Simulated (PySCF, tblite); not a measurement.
# GeH₈O₃, a solvent cluster: motion, NMR shifts and spin-spin couplings, part 3 of 4

tblite 0.8.0 and PySCF 2.14.0. Atoms count from 0, parts from 1. Earlier steps stand in the parts before.

### 12 Shielding tensors: PBE0/pcSseg-1

Job settings and geometry (Å):

```
{"job": {"kind": "nmr", "xc": "PBE0", "basis": "pcSseg-1", "pop": false, "iso": false}, "charge": 0, "multiplicity": 1, "parts": [{"atoms": "0-5", "charge": 0, "multiplicity": 1}, {"atoms": "6-8", "charge": 0, "multiplicity": 1}, {"atoms": "9-11", "charge": 0, "multiplicity": 1}]}
O      0.488660     0.728230     1.039680
Ge     0.076880     0.143990    -0.533880
H      1.262350     0.330860     1.490920
H      1.295940     0.148890    -1.407010
H     -0.509170    -1.230600    -0.427720
H     -0.931620     1.143420    -0.995000
O      2.637350     0.192550     2.503970
H      2.639530     1.160570     2.623250
H      2.451850    -0.183410     3.366670
O      1.872360     2.828020     2.369960
H      2.244550     3.437790     1.730260
H      1.118590     2.402530     1.934100
```

With the program's defaults for keys left out, this is: GIAO PBE0/pcSseg-1 NMR shielding, non-relativistic, gas phase.

What it wrote:

```text
coarse grid: 42736 points
cycle   1  E = -2306.5178052782  dE = -5.298e-01  |g| = 1.371e+00  |ddm| = 2.814e+00
cycle   2  E = -2306.2362643833  dE =  2.815e-01  |g| = 1.824e+00  |ddm| = 1.769e+00
cycle   3  E = -2306.7481332047  dE = -5.119e-01  |g| = 2.407e-01  |ddm| = 1.263e+00
cycle   4  E = -2306.7572632107  dE = -9.130e-03  |g| = 9.198e-02  |ddm| = 1.875e-01
cycle   5  E = -2306.7585477977  dE = -1.285e-03  |g| = 1.605e-02  |ddm| = 5.728e-02
cycle   6  E = -2306.7585831388  dE = -3.534e-05  |g| = 4.636e-03  |ddm| = 9.543e-03
cycle   7  E = -2306.7585852962  dE = -2.157e-06  |g| = 6.839e-04  |ddm| = 2.788e-03
final grid: 89640 points
cycle   8  E = -2306.7585466692  dE = -1.786e-08  |g| = 7.629e-04  |ddm| = 1.235e-03
cycle   9  E = -2306.7585466273  dE =  4.193e-08  |g| = 9.674e-04  |ddm| = 9.928e-04
cycle  10  E = -2306.7585467492  dE = -1.219e-07  |g| = 6.667e-05  |ddm| = 5.259e-04
cycle  11  E = -2306.7585467500  dE = -7.594e-10  |g| = 2.209e-05  |ddm| = 5.562e-05
converged SCF energy = -2306.7585467500

GIAO shielding tensors (ppm)
atom      isotropic    diamagn.    paramagn.     s11        s22        s33       span
  0 O      350.803     397.944     -47.141    291.587    345.348    415.473    123.886
  1 Ge    1413.925    2756.920   -1342.995   1285.925   1317.140   1638.708    352.783
  2 H       26.026      31.866      -5.840     10.416     16.663     50.999     40.584
  3 H       26.782      29.870      -3.087     19.842     22.938     37.567     17.725
  4 H       26.813      29.655      -2.842     19.947     22.311     38.182     18.235
  5 H       27.145      29.643      -2.499     20.333     23.020     38.081     17.747
  6 O      315.126     390.179     -75.053    279.622    310.662    355.093     75.471
  7 H       26.544      28.982      -2.438     14.822     19.807     45.003     30.181
  8 H       30.599      30.316       0.283     23.631     24.394     43.772     20.141
  9 O      320.728     388.220     -67.491    290.045    311.128    361.012     70.967
 10 H       30.616      31.748      -1.132     23.064     25.119     43.664     20.600
 11 H       28.059      31.413      -3.354     17.522     21.059     45.597     28.075
```

Run time: 10 s. Hardware: 1 thread of Arm Neoverse V1, shared host; peak memory 0.77 GiB.

In short: δ O6 21.0, O9 15.4, O0 -14.7, Ge1 -83, H2 5.69, H7 5.17 ppm.

### 13 Spin-spin couplings: B3LYP/pcSseg-1+pcJ-1

The job, as its differences from that of step 12:

```diff
@@ -1,2 +1,2 @@
-{"job": {"kind": "nmr", "xc": "PBE0", "basis": "pcSseg-1", "pop": false, "iso": false}, "charge": 0, "multiplicity": 1, "parts": [{"atoms": "0-5", "charge": 0, "multiplicity": 1}, {"atoms": "6-8", "charge": 0, "multiplicity": 1}, {"atoms": "9-11", "charge": 0, "multiplicity": 1}]}
+{"job": {"kind": "j", "xc": "B3LYP", "basis": "pcJ-1", "nuclei": 4, "iso": false}, "charge": 0, "multiplicity": 1, "parts": [{"atoms": "0-5", "charge": 0, "multiplicity": 1}, {"atoms": "6-8", "charge": 0, "multiplicity": 1}, {"atoms": "9-11", "charge": 0, "multiplicity": 1}]}
 O      0.488660     0.728230     1.039680
```

Method: B3LYP/pcJ-1 Ge:pcSseg-1 indirect spin-spin coupling, non-relativistic, gas phase.

What it wrote:

```text
coarse grid: 42736 points
cycle   1  E = -2307.0820670469  dE = -4.855e-01  |g| = 1.502e+00  |ddm| = 2.495e+00
cycle   2  E = -2306.6116125409  dE =  4.705e-01  |g| = 2.188e+00  |ddm| = 2.090e+00
cycle   3  E = -2307.3499268600  dE = -7.383e-01  |g| = 3.154e-01  |ddm| = 1.592e+00
cycle   4  E = -2307.3651827069  dE = -1.526e-02  |g| = 1.216e-01  |ddm| = 2.439e-01
cycle   5  E = -2307.3673129947  dE = -2.130e-03  |g| = 2.616e-02  |ddm| = 7.457e-02
cycle   6  E = -2307.3674023814  dE = -8.939e-05  |g| = 6.800e-03  |ddm| = 1.437e-02
cycle   7  E = -2307.3674074838  dE = -5.102e-06  |g| = 1.008e-03  |ddm| = 4.549e-03
final grid: 89640 points
cycle   8  E = -2307.3673289494  dE =  6.536e-09  |g| = 1.197e-03  |ddm| = 1.804e-03
cycle   9  E = -2307.3673287636  dE =  1.858e-07  |g| = 1.681e-03  |ddm| = 1.713e-03
cycle  10  E = -2307.3673291529  dE = -3.893e-07  |g| = 1.609e-04  |ddm| = 9.550e-04
cycle  11  E = -2307.3673291572  dE = -4.321e-09  |g| = 4.259e-05  |ddm| = 1.228e-04
cycle  12  E = -2307.3673291574  dE = -2.301e-10  |g| = 7.114e-06  |ddm| = 2.561e-05
converged SCF energy = -2307.3673291574

Indirect spin-spin couplings (Hz)
  i      j    bonds     total        FC       PSO       DSO        SD
  0 O    2 H    1    -87.230   -78.011    -7.963    -0.809    -0.446
  0 O    3 H    2     -1.687    -2.055    -0.192     0.472     0.088
  0 O    4 H    2     -4.463    -4.792    -0.237     0.474     0.091
  0 O    5 H    2    -15.799   -15.986    -0.183     0.301     0.069
  0 O    6 O   99      3.752     4.281    -0.663     0.024     0.110
  0 O    7 H   99      0.563     0.688     0.045    -0.198     0.028
  0 O    8 H   99      0.356     0.399    -0.048     0.041    -0.036
  0 O    9 O   99      1.416     1.793    -0.403     0.022     0.003
  0 O   11 H   99      3.655     3.884     0.478    -0.708    -0.000
  2 H    3 H    3     -0.955    -0.369     0.231    -0.818         -
  2 H    4 H    3     -2.390    -1.348     0.771    -1.813         -
  2 H    5 H    3      8.981    11.243     2.723    -4.984         -
  2 H    6 O   99      6.740     6.895     0.911    -0.685    -0.382
  2 H    7 H   99      0.478    -0.172    -2.390     3.041         -
  2 H    8 H   99      0.273    -0.073     0.232     0.114         -
  2 H   10 H   99      0.183     0.030     0.713    -0.560         -
  2 H   11 H   99      0.841    -0.007    -2.636     3.483         -
  3 H    6 O   99      0.180     0.139     0.059    -0.019     0.000
  4 H    7 H   99     -0.617    -0.002     0.758    -1.374         -
  5 H    6 O   99     -0.267    -0.406    -0.079     0.226    -0.007
  5 H    7 H   99     -0.703    -0.012     0.547    -1.239         -
  6 O    7 H    1    -79.743   -70.938    -8.525    -0.251    -0.030
  6 O    8 H    1    -79.149   -65.445   -13.169    -0.193    -0.343
  6 O    9 O   99      1.904     2.356    -0.567     0.004     0.111
  6 O   10 H   99      0.246     0.165    -0.070     0.172    -0.020
  6 O   11 H   99      0.454     0.467     0.027    -0.075     0.035
  7 H    8 H    2     -8.177    -9.173     7.145    -6.149         -
  7 H    9 O   99      5.905     5.687     0.759    -0.541         -
  7 H   10 H   99     -0.199    -0.268     0.626    -0.556         -
  7 H   11 H   99      0.362     0.055    -2.038     2.345         -
```

It took 26 s on 1 thread of Arm Neoverse V1, shared host; peak memory 0.99 GiB.

In short: J(O0,H2) -87.2 Hz, J(O6,H7) -79.7 Hz, J(O6,H8) -79.1 Hz.

### 14 Nuclear shieldings: PBE0/pcSseg-1

Job settings and geometry (Å):

```
{"job": {"kind": "nmr", "xc": "PBE0", "basis": "pcSseg-1", "pop": false, "iso": false}, "charge": 0, "multiplicity": 1, "parts": [{"atoms": "0-5", "charge": 0, "multiplicity": 1}, {"atoms": "6-8", "charge": 0, "multiplicity": 1}, {"atoms": "9-11", "charge": 0, "multiplicity": 1}]}
O      0.541580     0.713980     1.079830
Ge     0.108870     0.136940    -0.482110
H      1.363960     0.360440     1.544270
H      1.311350     0.134540    -1.382020
H     -0.467180    -1.245370    -0.387080
H     -0.910570     1.129750    -0.942300
O      2.566620     0.210600     2.420180
H      2.618090     1.174870     2.586450
H      2.342100    -0.203790     3.257130
O      1.886320     2.826790     2.381840
H      2.255460     3.447320     1.750750
H      1.130300     2.406260     1.941510
```

Level: GIAO PBE0/pcSseg-1 NMR shielding, non-relativistic, gas phase.

What it wrote:

```text
coarse grid: 42736 points
cycle   1  E = -2306.5164051134  dE = -4.953e-01  |g| = 1.367e+00  |ddm| = 2.819e+00
cycle   2  E = -2306.2142298311  dE =  3.022e-01  |g| = 1.843e+00  |ddm| = 1.834e+00
cycle   3  E = -2306.7422661034  dE = -5.280e-01  |g| = 2.676e-01  |ddm| = 1.353e+00
cycle   4  E = -2306.7538315611  dE = -1.157e-02  |g| = 9.496e-02  |ddm| = 2.058e-01
cycle   5  E = -2306.7551936655  dE = -1.362e-03  |g| = 1.742e-02  |ddm| = 6.009e-02
cycle   6  E = -2306.7552370097  dE = -4.334e-05  |g| = 4.811e-03  |ddm| = 1.059e-02
cycle   7  E = -2306.7552392769  dE = -2.267e-06  |g| = 8.090e-04  |ddm| = 2.902e-03
final grid: 89640 points
cycle   8  E = -2306.7552308159  dE = -1.617e-08  |g| = 9.018e-04  |ddm| = 1.394e-03
cycle   9  E = -2306.7552307566  dE =  5.926e-08  |g| = 1.141e-03  |ddm| = 1.188e-03
cycle  10  E = -2306.7552309252  dE = -1.685e-07  |g| = 9.124e-05  |ddm| = 6.393e-04
cycle  11  E = -2306.7552309266  dE = -1.413e-09  |g| = 2.738e-05  |ddm| = 7.212e-05
cycle  12  E = -2306.7552309267  dE = -1.019e-10  |g| = 3.755e-06  |ddm| = 1.645e-05
converged SCF energy = -2306.7552309267

GIAO shielding tensors (ppm)
atom      isotropic    diamagn.    paramagn.     s11        s22        s33       span
  0 O      346.415     398.609     -52.194    283.165    341.507    414.572    131.407
  1 Ge    1419.719    2756.790   -1337.071   1287.076   1322.672   1649.409    362.333
  2 H       21.874      28.780      -6.907      3.761      9.770     52.089     48.328
  3 H       26.787      29.839      -3.053     19.893     22.927     37.541     17.648
  4 H       26.827      29.625      -2.798     19.966     22.307     38.209     18.243
  5 H       27.115      29.654      -2.540     20.278     22.989     38.076     17.798
  6 O      302.053     391.592     -89.540    264.250    305.437    336.471     72.221
  7 H       25.683      29.030      -3.347     13.824     19.276     43.950     30.126
  8 H       30.202      30.375      -0.172     23.475     24.263     42.870     19.395
  9 O      319.242     388.824     -69.582    288.347    309.254    360.126     71.779
 10 H       30.546      31.820      -1.273     23.028     25.013     43.599     20.571
 11 H       27.752      31.325      -3.574     16.988     21.001     45.266     28.278
```

It took 11 s on 1 thread of Arm Neoverse V1, shared host; peak memory 0.77 GiB.

In short: δ O6 34.0, O9 16.8, O0 -10.3, Ge1 -89, H2 9.84, H7 6.03 ppm.

### 15 Spin-spin couplings: B3LYP/pcSseg-1+pcJ-1

The job, as its differences from that of step 14:

```diff
@@ -1,2 +1,2 @@
-{"job": {"kind": "nmr", "xc": "PBE0", "basis": "pcSseg-1", "pop": false, "iso": false}, "charge": 0, "multiplicity": 1, "parts": [{"atoms": "0-5", "charge": 0, "multiplicity": 1}, {"atoms": "6-8", "charge": 0, "multiplicity": 1}, {"atoms": "9-11", "charge": 0, "multiplicity": 1}]}
+{"job": {"kind": "j", "xc": "B3LYP", "basis": "pcJ-1", "nuclei": 4, "iso": false}, "charge": 0, "multiplicity": 1, "parts": [{"atoms": "0-5", "charge": 0, "multiplicity": 1}, {"atoms": "6-8", "charge": 0, "multiplicity": 1}, {"atoms": "9-11", "charge": 0, "multiplicity": 1}]}
 O      0.541580     0.713980     1.079830
```

Method: B3LYP/pcJ-1 Ge:pcSseg-1 indirect spin-spin coupling, non-relativistic, gas phase.

What it wrote:

```text
coarse grid: 42736 points
cycle   1  E = -2307.0798288939  dE = -4.528e-01  |g| = 1.497e+00  |ddm| = 2.505e+00
cycle   2  E = -2306.5766716476  dE =  5.032e-01  |g| = 2.215e+00  |ddm| = 2.189e+00
cycle   3  E = -2307.3413918961  dE = -7.647e-01  |g| = 3.498e-01  |ddm| = 1.722e+00
cycle   4  E = -2307.3606611331  dE = -1.927e-02  |g| = 1.256e-01  |ddm| = 2.678e-01
cycle   5  E = -2307.3629248324  dE = -2.264e-03  |g| = 2.829e-02  |ddm| = 7.844e-02
cycle   6  E = -2307.3630333011  dE = -1.085e-04  |g| = 7.251e-03  |ddm| = 1.591e-02
cycle   7  E = -2307.3630390030  dE = -5.702e-06  |g| = 1.186e-03  |ddm| = 4.816e-03
final grid: 89640 points
cycle   8  E = -2307.3629913698  dE =  3.663e-08  |g| = 1.433e-03  |ddm| = 2.046e-03
cycle   9  E = -2307.3629910689  dE =  3.009e-07  |g| = 2.048e-03  |ddm| = 2.110e-03
cycle  10  E = -2307.3629916589  dE = -5.900e-07  |g| = 2.290e-04  |ddm| = 1.224e-03
cycle  11  E = -2307.3629916674  dE = -8.533e-09  |g| = 4.804e-05  |ddm| = 1.624e-04
cycle  12  E = -2307.3629916677  dE = -3.047e-10  |g| = 9.073e-06  |ddm| = 3.166e-05
converged SCF energy = -2307.3629916677

Indirect spin-spin couplings (Hz)
  i      j    bonds     total        FC       PSO       DSO        SD
  0 O    2 H    1    -80.626   -73.710    -5.828    -0.889    -0.199
  0 O    3 H    2     -1.762    -2.135    -0.195     0.479     0.089
  0 O    4 H    2     -5.044    -5.372    -0.245     0.482     0.091
  0 O    5 H    2    -14.952   -15.162    -0.180     0.317     0.073
  0 O    6 O   99      7.764     8.548    -0.950     0.026     0.138
  0 O    7 H   99      0.943     1.053     0.048    -0.184     0.027
  0 O    8 H   99      0.724     0.766    -0.023     0.032    -0.051
  0 O    9 O   99      1.715     2.112    -0.410     0.023    -0.011
  0 O   11 H   99      3.667     3.890     0.474    -0.719     0.023
  2 H    3 H    3     -0.796    -0.255     0.102    -0.643         -
  2 H    4 H    3     -2.414    -1.335     0.734    -1.813         -
  2 H    5 H    3      8.552    10.709     2.506    -4.663         -
  2 H    6 O   99      9.091     9.164     1.129    -0.777    -0.426
  2 H    7 H   99     -0.250    -0.805    -2.091     2.646         -
  2 H   10 H   99      0.172     0.031     0.697    -0.555         -
  2 H   11 H   99      0.810    -0.036    -2.904     3.750         -
  3 H    6 O   99      0.304     0.260     0.058    -0.012    -0.002
  4 H    6 O   99      0.199     0.120    -0.005     0.088    -0.005
  4 H    7 H   99     -0.667    -0.003     0.873    -1.537         -
  5 H    6 O   99     -0.506    -0.647    -0.096     0.247    -0.011
  5 H    7 H   99     -0.754    -0.030     0.619    -1.343         -
  6 O    7 H    1    -80.533   -72.284    -8.022    -0.281     0.054
  6 O    8 H    1    -80.556   -67.241   -12.814    -0.218    -0.284
  6 O    9 O   99      2.403     2.882    -0.582     0.005     0.097
  6 O   10 H   99      0.252     0.159    -0.070     0.176    -0.014
  6 O   11 H   99      0.510     0.513     0.045    -0.090     0.042
  7 H    8 H    2     -7.848    -8.760     6.978    -6.067         -
  7 H    9 O   99      6.169     5.943     0.780    -0.554         -
  7 H   10 H   99     -0.252    -0.309     0.707    -0.649         -
  7 H   11 H   99      0.292    -0.011    -2.152     2.454         -
```

It took 26 s on 1 thread of Arm Neoverse V1, shared host; peak memory 0.99 GiB.

In short: J(O0,H2) -80.6 Hz, J(O6,H8) -80.6 Hz, J(O6,H7) -80.5 Hz.

### 16 Nuclear shieldings: PBE0/pcSseg-1

Job settings and geometry (Å):

```
{"job": {"kind": "nmr", "xc": "PBE0", "basis": "pcSseg-1", "pop": false, "iso": false}, "charge": 0, "multiplicity": 1, "parts": [{"atoms": "0-5", "charge": 0, "multiplicity": 1}, {"atoms": "6-8", "charge": 0, "multiplicity": 1}, {"atoms": "9-11", "charge": 0, "multiplicity": 1}]}
O      0.599630     0.690150     1.108940
Ge     0.134800     0.140430    -0.439180
H      1.487510     0.358440     1.628600
H      1.313390     0.133910    -1.377030
H     -0.454490    -1.240290    -0.364110
H     -0.891940     1.124280    -0.911760
O      2.517910     0.237460     2.373510
H      2.584640     1.208840     2.560430
H      2.282950    -0.201190     3.198820
O      1.899550     2.799720     2.382980
H      2.255760     3.443170     1.767460
H      1.144150     2.381250     1.931890
```

With the program's defaults for keys left out, this is: GIAO PBE0/pcSseg-1 NMR shielding, non-relativistic, gas phase.

What it wrote:

```text
coarse grid: 42736 points
cycle   1  E = -2306.5043568508  dE = -4.392e-01  |g| = 1.366e+00  |ddm| = 2.827e+00
cycle   2  E = -2306.1414570766  dE =  3.629e-01  |g| = 1.912e+00  |ddm| = 2.016e+00
cycle   3  E = -2306.7253776215  dE = -5.839e-01  |g| = 3.231e-01  |ddm| = 1.574e+00
cycle   4  E = -2306.7427563095  dE = -1.738e-02  |g| = 9.918e-02  |ddm| = 2.413e-01
cycle   5  E = -2306.7442183079  dE = -1.462e-03  |g| = 2.019e-02  |ddm| = 6.472e-02
cycle   6  E = -2306.7442807788  dE = -6.247e-05  |g| = 5.124e-03  |ddm| = 1.270e-02
cycle   7  E = -2306.7442832598  dE = -2.481e-06  |g| = 1.031e-03  |ddm| = 3.107e-03
final grid: 89640 points
cycle   8  E = -2306.7442691315  dE = -8.953e-09  |g| = 1.194e-03  |ddm| = 1.760e-03
cycle   9  E = -2306.7442690154  dE =  1.162e-07  |g| = 1.525e-03  |ddm| = 1.640e-03
cycle  10  E = -2306.7442693137  dE = -2.983e-07  |g| = 1.752e-04  |ddm| = 9.325e-04
cycle  11  E = -2306.7442693189  dE = -5.189e-09  |g| = 3.212e-05  |ddm| = 1.229e-04
cycle  12  E = -2306.7442693190  dE = -1.564e-10  |g| = 4.175e-06  |ddm| = 2.227e-05
converged SCF energy = -2306.7442693190

GIAO shielding tensors (ppm)
atom      isotropic    diamagn.    paramagn.     s11        s22        s33       span
  0 O      341.483     400.023     -58.540    270.613    341.773    412.063    141.450
  1 Ge    1425.514    2756.616   -1331.102   1286.142   1320.472   1669.929    383.787
  2 H       15.949      24.342      -8.393     -5.012      0.594     52.264     57.276
  3 H       26.768      29.786      -3.018     19.913     22.883     37.508     17.595
  4 H       26.837      29.602      -2.765     19.982     22.299     38.229     18.247
  5 H       27.073      29.702      -2.628     20.254     22.870     38.096     17.841
  6 O      284.690     392.339    -107.649    244.211    294.683    315.175     70.964
  7 H       23.829      28.343      -4.515     11.344     17.425     42.717     31.373
  8 H       29.516      30.016      -0.500     23.055     23.884     41.610     18.555
  9 O      316.499     389.704     -73.205    284.664    306.667    358.165     73.501
 10 H       30.400      31.805      -1.405     22.896     24.804     43.499     20.603
 11 H       27.079      31.054      -3.975     15.869     20.475     44.892     29.023
```

It took 11 s on 1 thread of Arm Neoverse V1, shared host; peak memory 0.77 GiB.

In short: δ O6 51.4, O9 19.6, O0 -5.4, Ge1 -95, H2 15.77, H7 7.89 ppm.

### 17 J couplings: B3LYP/pcSseg-1+pcJ-1

The job, as its differences from that of step 16:

```diff
@@ -1,2 +1,2 @@
-{"job": {"kind": "nmr", "xc": "PBE0", "basis": "pcSseg-1", "pop": false, "iso": false}, "charge": 0, "multiplicity": 1, "parts": [{"atoms": "0-5", "charge": 0, "multiplicity": 1}, {"atoms": "6-8", "charge": 0, "multiplicity": 1}, {"atoms": "9-11", "charge": 0, "multiplicity": 1}]}
+{"job": {"kind": "j", "xc": "B3LYP", "basis": "pcJ-1", "nuclei": 4, "iso": false}, "charge": 0, "multiplicity": 1, "parts": [{"atoms": "0-5", "charge": 0, "multiplicity": 1}, {"atoms": "6-8", "charge": 0, "multiplicity": 1}, {"atoms": "9-11", "charge": 0, "multiplicity": 1}]}
 O      0.599630     0.690150     1.108940
```

Level: B3LYP/pcJ-1 Ge:pcSseg-1 indirect spin-spin coupling, non-relativistic, gas phase.

What it wrote:

```text
coarse grid: 42736 points
cycle   1  E = -2307.0663327117  dE = -3.985e-01  |g| = 1.496e+00  |ddm| = 2.520e+00
cycle   2  E = -2306.4687506182  dE =  5.976e-01  |g| = 2.302e+00  |ddm| = 2.454e+00
cycle   3  E = -2307.3191071697  dE = -8.504e-01  |g| = 4.206e-01  |ddm| = 2.040e+00
cycle   4  E = -2307.3478674850  dE = -2.876e-02  |g| = 1.315e-01  |ddm| = 3.137e-01
cycle   5  E = -2307.3503087686  dE = -2.441e-03  |g| = 3.260e-02  |ddm| = 8.494e-02
cycle   6  E = -2307.3504626426  dE = -1.539e-04  |g| = 8.085e-03  |ddm| = 1.901e-02
cycle   7  E = -2307.3504695976  dE = -6.955e-06  |g| = 1.510e-03  |ddm| = 5.305e-03
final grid: 89640 points
cycle   8  E = -2307.3504176990  dE =  1.284e-07  |g| = 1.939e-03  |ddm| = 2.652e-03
cycle   9  E = -2307.3504169962  dE =  7.028e-07  |g| = 2.903e-03  |ddm| = 3.096e-03
cycle  10  E = -2307.3504182151  dE = -1.219e-06  |g| = 4.083e-04  |ddm| = 1.914e-03
cycle  11  E = -2307.3504182411  dE = -2.598e-08  |g| = 5.255e-05  |ddm| = 2.618e-04
cycle  12  E = -2307.3504182415  dE = -4.088e-10  |g| = 9.974e-06  |ddm| = 3.925e-05
converged SCF energy = -2307.3504182415

Indirect spin-spin couplings (Hz)
  i      j    bonds     total        FC       PSO       DSO        SD
  0 O    2 H    1    -58.970   -55.173    -2.886    -1.022     0.111
  0 O    3 H    2     -2.271    -2.662    -0.190     0.491     0.089
  0 O    4 H    2     -5.750    -6.094    -0.243     0.495     0.092
  0 O    5 H    2    -13.244   -13.505    -0.182     0.364     0.080
  0 O    6 O   99     14.668    15.723    -1.217     0.029     0.133
  0 O    7 H   99      1.321     1.435     0.046    -0.189     0.030
  0 O    8 H   99      1.082     1.135    -0.012     0.028    -0.070
  0 O    9 O   99      2.442     2.890    -0.448     0.024    -0.025
  0 O   11 H   99      3.916     4.134     0.492    -0.744     0.033
  2 H    3 H    3     -0.788    -0.280    -0.064    -0.444         -
  2 H    4 H    3     -2.142    -1.095     0.554    -1.601         -
  2 H    5 H    3      7.183     9.225     2.080    -4.122         -
  2 H    6 O   99      2.299     2.366     1.012    -0.805    -0.275
  2 H    7 H   99     -2.576    -3.008    -1.364     1.796         -
  2 H    8 H   99     -1.215    -1.347     1.493    -1.361         -
  2 H    9 O   99      0.183     0.257     0.115    -0.190         -
  2 H   11 H   99      0.744    -0.064    -3.214     4.022         -
  3 H    6 O   99      0.536     0.487     0.049     0.001    -0.001
  4 H    6 O   99      0.289     0.205    -0.018     0.105    -0.004
  4 H    7 H   99     -0.729    -0.005     0.948    -1.671         -
  5 H    6 O   99     -1.048    -1.189    -0.112     0.267    -0.013
  5 H    7 H   99     -0.825    -0.071     0.660    -1.414         -
  6 O    7 H    1    -79.886   -72.778    -7.015    -0.319     0.226
  6 O    8 H    1    -82.130   -69.502   -12.243    -0.242    -0.143
  6 O    9 O   99      3.595     4.095    -0.586     0.006     0.081
  6 O   10 H   99      0.168     0.071    -0.084     0.190    -0.009
  6 O   11 H   99      0.629     0.619     0.064    -0.101     0.047
  7 H    8 H    2     -7.589    -8.320     6.597    -5.866         -
  7 H    9 O   99      6.868     6.615     0.839    -0.585         -
  7 H   10 H   99     -0.409    -0.443     0.989    -0.955         -
```

Wall time 27 s (1 thread of Arm Neoverse V1, shared host); peak memory 0.99 GiB.

In short: J(O6,H8) -82.1 Hz, J(O6,H7) -79.9 Hz, J(O0,H2) -59.0 Hz.

(Part 3 of 4 ends here.)
